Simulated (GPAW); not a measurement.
Runs of GPAW 26.7.0 on MgB. Symmetry: Pm-3m, No. 221, cubic system. Conventional cell: a = 2.895 Å, b = 2.895 Å, c = 2.895 Å, α = 90.00°, β = 90.00°, γ = 90.00°. Around Mg (site symmetry m-3m) lie 8 B at 2.51 Å. Around B (site symmetry m-3m) lie 8 Mg at 2.51 Å. The cell was built by a generator and needn't be a form met in nature.

```tsv
level	potentials or basis	eigensolver	gap on the mesh (eV)	pressure (GPa)	relaxed volume (Å³/atom)
LDA	the program's PAW data sets (release 1.2.1) made for this functional, pw	-	none	0.0	(a)
RPBE	the program's PAW data sets (release 1.2.1) made for this functional, pw	-	none	0.0	12.50
PBEsol	PAW data sets generated in the run's folder for this functional, pw	-	none	0.0	11.86
r2SCAN	GPAW PAW data sets (gpaw-data 1.2.1), pw	-	none	0.0	(b)
revPBE	the program's PAW data sets (release 1.2.1) made for this functional, pw	-	none	0.0	12.43
BLYP	PAW data sets generated in the run's folder for this functional, pw	davidson	none	0.0	12.48
PW91	PAW data sets generated in the run's folder for this functional, pw	-	none	0.1	-
AM05	PAW data sets generated in the run's folder for this functional, pw	-	none	0.1	11.82
```

Alike in all rows: task relaxation of cell and atoms; no spin polarisation; cell relaxed; k mesh 9 × 9 × 9; cutoff (eV) 800; smearing fermi-dirac 0.05 eV.

**Question.** Estimate the missing entries.

**Answer.** (a) 11.41; (b) 12.04.

Caveats: the real-space grid changes only in steps as the cell moves; the PAW data sets were made with another functional, which shifts forces and pressure a little (some runs); the relaxation stopped at its first step, so nothing moved (some runs).

A gap of «none» marks a metal or a gap under the smearing width.

Runs at the PBE level aren't shown here.

Cost: 8 timed runs behind this (inputs of 2 atoms) took 8.4 to 67 s of wall time each (median 18 s), on one thread of Arm Neoverse V2. For example: PW91 cell relaxation, 8.4 s; BLYP cell relaxation, 16 s; RPBE cell relaxation, 18 s; PBEsol cell relaxation, 18 s; LDA cell relaxation, 23 s; r2SCAN cell relaxation, 67 s. The times give a sense of scale, and aren't a controlled comparison. The hosts were shared, so the times are rough.
